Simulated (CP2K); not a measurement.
# CH6AlIOSi (SMILES [SiH3]C[O][AlH][I]): GFN2-xTB, part 2 of 2

CP2K 2026.2.

## Step 3: The distorted shape

File mol.inp:

```
&FORCE_EVAL
  METHOD QUICKSTEP
  &DFT
    &QS
      METHOD XTB
      EPS_DEFAULT 1.0E-10
      &XTB
        GFN_TYPE TBLITE
        &TBLITE
          METHOD GFN2
        &END TBLITE
        CHECK_ATOMIC_CHARGES F
      &END XTB
    &END QS
    &POISSON
      PERIODIC NONE
      POISSON_SOLVER ANALYTIC
    &END POISSON
    &SCF
      SCF_GUESS ATOMIC
      EPS_SCF 1.0E-06
      MAX_SCF 150
      ADDED_MOS 4
      &DIAGONALIZATION
        ALGORITHM STANDARD
      &END DIAGONALIZATION
      &MIXING
        METHOD DIRECT_P_MIXING
        ALPHA 0.4
      &END MIXING
    &END SCF
    &PRINT
      &MOMENTS
        PERIODIC F
        REFERENCE COM
        MAX_MOMENT 1
      &END MOMENTS
      &MO ON
        ENERGIES T
        OCCUPATION_NUMBERS T
        NDIGITS 6
        &EACH
          QS_SCF 0
        &END EACH
        ADD_LAST NUMERIC
      &END MO
      &HIRSHFELD OFF
      &END HIRSHFELD
    &END PRINT
  &END DFT
  &SUBSYS
    &CELL
      ABC 12.7 13.7 15.2
      PERIODIC NONE
    &END CELL
    &COORD
      Si    -0.407954     0.703613    -1.414947
      C     -0.193513    -0.922758    -0.519394
      O      1.012998    -0.891739     0.139296
      Al     0.958078    -0.407298     2.040811
      I      0.805612     2.067272     2.673711
      H      0.604315     1.163082    -2.224433
      H     -1.659991     0.627854    -2.202470
      H     -0.595738     1.799904    -0.335185
      H     -1.004247    -1.185594     0.189865
      H     -0.033078    -1.609760    -1.375110
      H      0.606364    -1.548098     2.967645
    &END COORD
    &TOPOLOGY
      &CENTER_COORDINATES
      &END CENTER_COORDINATES
    &END TOPOLOGY
  &END SUBSYS
&END FORCE_EVAL

&GLOBAL
  PROJECT mol
  RUN_TYPE ENERGY
  PRINT_LEVEL MEDIUM
&END GLOBAL
```

The run is started by

```console
OMP_NUM_THREADS=1 cp2k.psmp mol.inp > mol.out
```

Output:

```text
CP2K| version string:                                       CP2K version 2026.2
 CP2K| Input file name                                                   mol.inp

 GLOBAL| Basis set file name                                           BASIS_SET
 GLOBAL| Potential file name                                           POTENTIAL
 GLOBAL| Coordinate file name                                      __STD_INPUT__
 GLOBAL| Method name                                                        CP2K
 GLOBAL| Project name                                                        mol
 GLOBAL| Run type                                                         ENERGY
 GLOBAL| FFT library                                                       FFTW3
 GLOBAL| Diagonalization library                                       ScaLAPACK
 GLOBAL| Global print level                                               MEDIUM
 GLOBAL| Total number of message passing processes                             1
 GLOBAL| Number of threads for this process                                    1
 GLOBAL| CPU model name           Intel(R) Xeon(R) Platinum 8259CL CPU @ 2.50GHz

 CELL| Volume [angstrom^3]:                                          2644.648000
 CELL| Vector a [angstrom]:      12.700     0.000     0.000   |a| =    12.700000
 CELL| Vector b [angstrom]:       0.000    13.700     0.000   |b| =    13.700000
 CELL| Vector c [angstrom]:       0.000     0.000    15.200   |c| =    15.200000
 CELL| Angle (b,c), alpha [degree]:                                    90.000000
 CELL| Angle (a,c), beta  [degree]:                                    90.000000
 CELL| Angle (a,b), gamma [degree]:                                    90.000000
 CELL| Numerically orthorhombic:                                             YES
 CELL| Periodicity                                                          NONE

 GENERATE|  Preliminary Number of Bonds generated:                             0
 GENERATE|  Achieved consistency in connectivity generation.

                  #####   #####        #     #   #     #       #
                 #     # #     #      #    ##### #     #   # #####  ####
                 #     # #           #       #   ###   #       #   #    #
                 #     #  #####     #        #   #  #  #   #   #   ######
                 #   # #       #   #         #   #   # #   #   #   #
                 #    #  #     #  #          #   #  #  # # #   #    #   #
                  #### #  #####  #           #   ###   ##  #   #     ###

                                   GFN2-xTB
                                 Version 0.0

 xTB| Parameter file                                             xTB1_parameters
 xTB| Basis expansion STO-NG                                                   6
 xTB| Basis expansion STO-NG for Hydrogen                                      4
 xTB| Repulsive pair potential accuracy                               0.1000E-09
 xTB| Repulsive enhancement factor                                      0.000000
 xTB| Halogen interaction potential                                            T
 xTB| Halogen interaction potential cutoff radius                         20.000
 xTB| Nonbonded interactions                                                   F
 xTB| vdW potential type:                                              DFTD3(BJ)
 xTB| D3 Dispersion: Parameter                                         dftd3.dat
 xTB| Huckel constants ks kp kd                        1.850     2.250     2.000
 xTB| Huckel constants ksp k2sh                                  2.080     2.850
 xTB| Mataga-Nishimoto exponent                                            2.000
 xTB| Repulsion potential exponent                                         1.500
 xTB| Coordination number scaling kcn(s) kcn(p) kc     0.006    -0.003    -0.005
 xTB| Electronegativity scaling                                           -0.007
 xTB| Halogen potential scaling kxr kx2                          1.300     0.440
 xTB| SCC mixer:                                                       AUTO
 xTB| tblite accuracy:                                                 1.000E+00
 xTB| tblite SCC mixer damping:                                            0.400
 xTB| tblite SCC mixer iterations:                                           250
 xTB| tblite SCC mixer memory:                                               250
 xTB| tblite SCC mixer solver:                                         GVD
 xTB| tblite SCC mixer omega0:                                         1.000E-02
 xTB| tblite SCC mixer min weight:                                     1.000E+00
 xTB| tblite SCC mixer max weight:                                     1.000E+05
 xTB| tblite SCC mixer weight factor:                                  1.000E-02

 ATOMIC KIND INFORMATION

  1. Atomic kind: Si                                    Number of atoms:       1

     Orbital Basis Set                                                 Si_STO-4G

       Number of orbital shell sets:                                           3
       Number of orbital shells:                                               3
       Number of primitive Cartesian functions:                               11
       Number of Cartesian basis functions:                                   10
       Number of spherical basis functions:                                    9
       Norm type:                                                              3

     AE Potential information for                                        Silicon
       Gaussian exponent of the core charge distribution:               1.623245
       Electronic configuration (s p d ...):                       2   2   0   0

[... 132 lines left out ...]
 POISSON| Solver                                                        ANALYTIC
 POISSON| Periodicity                                                       NONE

 Extrapolation method: initial_guess

 Number of electrons:                                                         30
 Number of occupied orbitals:                                                 15
 Number of molecular orbitals:                                                41

 Number of orbital functions:                                                 41
 Number of independent orbital functions:                                     41

 SCF WAVEFUNCTION OPTIMIZATION

  Step     Update method      Time    Convergence         Total energy    Change
  ------------------------------------------------------------------------------
     1 TBLite/Diag 0.40E+00    0.0     1.93028037        -8.9795276812 -8.98E+00
     2 TBLite/Diag 0.40E+00    0.0     1.87570262       -14.3726394626 -5.39E+00
     3 TBLite/Diag 0.40E+00    0.0     0.35899861       -15.3698248514 -9.97E-01
     4 TBLite/Diag 0.40E+00    0.0     0.40309728       -15.8688611650 -4.99E-01
     5 TBLite/Diag 0.40E+00    0.0     0.09888994       -15.8370263532  3.18E-02
     6 TBLite/Diag 0.40E+00    0.0     0.03468659       -15.8614425541 -2.44E-02
     7 TBLite/Diag 0.40E+00    0.0     0.04968403       -15.8997540976 -3.83E-02
     8 TBLite/Diag 0.40E+00    0.0     0.13884329       -15.9503264156 -5.06E-02
     9 TBLite/Diag 0.40E+00    0.0     0.00822634       -15.9501394711  1.87E-04
    10 TBLite/Diag 0.40E+00    0.0     0.01540353       -15.9509109274 -7.71E-04
    11 TBLite/Diag 0.40E+00    0.0     0.00569525       -15.9508918839  1.90E-05
    12 TBLite/Diag 0.40E+00    0.0     0.00525888       -15.9509518965 -6.00E-05
    13 TBLite/Diag 0.40E+00    0.0     0.00212120       -15.9509380267  1.39E-05
    14 TBLite/Diag 0.40E+00    0.0     0.00479113       -15.9509428948 -4.87E-06
    15 TBLite/Diag 0.40E+00    0.0     0.00308562       -15.9509532514 -1.04E-05
    16 TBLite/Diag 0.40E+00    0.0     0.00143334       -15.9509570188 -3.77E-06
    17 TBLite/Diag 0.40E+00    0.0     0.00031643       -15.9509573887 -3.70E-07
    18 TBLite/Diag 0.40E+00    0.0     0.00004937       -15.9509573911 -2.35E-09
    19 TBLite/Diag 0.40E+00    0.0     0.00000721       -15.9509573912 -9.05E-11
    20 TBLite/Diag 0.40E+00    0.0     0.00000654       -15.9509573913 -1.14E-10
    21 TBLite/Diag 0.40E+00    0.0     0.00000504       -15.9509573913  2.35E-11
    22 TBLite/Diag 0.40E+00    0.0     0.00000287       -15.9509573913 -3.01E-11
    23 TBLite/Diag 0.40E+00    0.0     0.00000067       -15.9509573913 -1.58E-12

  *** SCF run converged in    23 steps ***

  Core Hamiltonian energy:                                    -16.10396374317233
  Repulsive potential energy:                                   0.10505581305591
  Electrostatic energy:                                         0.05642661712729
  Self-consistent dispersion energy:                           -0.00849189919126
  Non-self consistent dispersion energy:                        0.00001582088866
  Correction for halogen bonding:                               0.00000000000000
  Electronic entropic energy:                                  -0.00000000000000
  Fermi energy:                                                -0.32075909152400

  Total energy:                                               -15.95095739129173
  Total energy (extrapolated to T->0):                        -15.95095739129173

 MULLIKEN POPULATION ANALYSIS

  # Atom   Element   Kind        Atomic population                    Net charge
       1     Si         1                 3.549420                      0.450580
       2     C          2                 3.989430                      0.010570
       3     O          3                 6.439849                     -0.439849
[... 7 lines of this table left out ...]
      11     H          6                 1.091772                     -0.091772
 # Total charge                          30.000000                     -0.000000

 TB_DIPOLE| Dipole type                                             non-periodic
 TB_DIPOLE| Ref. Point [Bohr]      13.73437794      14.65556577      16.70048675
 TB_DIPOLE| Moment [a.u.]          -0.23377764       0.10349551      -0.05384892
 TB_DIPOLE| Moment [Debye]         -0.59420342       0.26305933      -0.13687028
 TB_DIPOLE| Derivative [a.u.]       0.00000000       0.00000000       0.00000000

 MO| EIGENVALUES AND OCCUPATION NUMBERS
 MO|
 MO|  Index      Eigenvalue [a.u.]        Eigenvalue [eV]             Occupation
 MO|      1              -0.748801             -20.375914               2.000000
 MO|      2              -0.740132             -20.140020               2.000000
 MO|      3              -0.680590             -18.519791               2.000000
[... 37 lines of this table left out ...]
 MO|     41               1.125905              30.637421               0.000000
 MO| Sum:                                                              30.000000
 MO| E(Fermi):           -0.320759 a.u.         -8.728299 eV
 MO| Band gap:            0.094280 a.u.          2.565490 eV

 ENERGY| Total FORCE_EVAL ( QS ) energy [hartree]            -15.950957391291730

 MEMORY| Estimated peak process memory [MiB]                                 189

 -------------------------------------------------------------------------------
 ----                             MULTIGRID INFO                            ----
 -------------------------------------------------------------------------------
 total grid count     :          2756              cutoff [a.u.]            1.00

 -------------------------------------------------------------------------------
 -                                                                             -
 -                                T I M I N G                                  -
 -                                                                             -
 -------------------------------------------------------------------------------
 SUBROUTINE                       CALLS  ASD         SELF TIME        TOTAL TIME
                                MAXIMUM       AVERAGE  MAXIMUM  AVERAGE  MAXIMUM
 CP2K                                 1  1.0    0.009    0.009    0.214    0.214
 qs_energies                          1  2.0    0.000    0.000    0.191    0.191
 scf_env_do_scf                       1  3.0    0.000    0.000    0.178    0.178
 scf_env_do_scf_inner_loop           23  4.0    0.017    0.017    0.178    0.178
 qs_scf_new_mos                      23  5.0    0.001    0.001    0.124    0.124
 calculate_dm_sparse                 24  6.0    0.000    0.000    0.059    0.059
 cp_dbcsr_plus_fm_fm_t               24  7.0    0.001    0.001    0.058    0.058
 dbcsr_multiply_generic              24  8.0    0.002    0.002    0.041    0.041
 copy_dbcsr_to_fm                    47  6.4    0.001    0.001    0.032    0.032
 dbcsr_complete_redistribute         95  8.2    0.013    0.013    0.029    0.029
 qs_ks_update_qs_env                 23  5.0    0.000    0.000    0.029    0.029
 rebuild_ks_matrix                   23  6.0    0.000    0.000    0.027    0.027
 build_tblite_ks_matrix              23  7.0    0.026    0.026    0.027    0.027
 eigensolver                         24  6.0    0.002    0.002    0.026    0.026
 make_m2s                            48  9.0    0.001    0.001    0.023    0.023
 -------------------------------------------------------------------------------

 -------------------------------------------------------------------------------
```

It took 1.6 s on 1 thread of Intel Xeon Platinum 8259CL at 2.50GHz (Skylake/Cascade Lake), shared host; peak memory 0.19 GiB.

## Step 4: Summary of results

This closing draws on all 2 parts.

Level: GFN2-xTB.

```
                                                  quantity         value
                                 first shape: total energy  -15.96703 Eh
    first shape: dipole moment (from atomic charges alone)        1.26 D
                                  first shape: HOMO energy     -10.85 eV
                                  first shape: LUMO energy      -7.66 eV
                                first shape: HOMO–LUMO gap       3.19 eV
                             distorted shape: total energy  -15.95096 Eh
distorted shape: dipole moment (from atomic charges alone)        0.66 D
                              distorted shape: HOMO energy     -10.40 eV
                              distorted shape: LUMO energy      -7.83 eV
                            distorted shape: HOMO–LUMO gap       2.57 eV
                    energy change with the atoms displaced      0.437 eV
```

**Reading.** With the atoms displaced the energy rises by 0.44 eV (42.2 kJ/mol). The first shape isn't relaxed at this level, so the change isn't measured from a minimum. The dipole (first shape) comes from point charges on the atoms alone, without atomic dipoles, so it is partial. The dipole (distorted shape) comes from point charges on the atoms alone, without atomic dipoles, so it is partial.
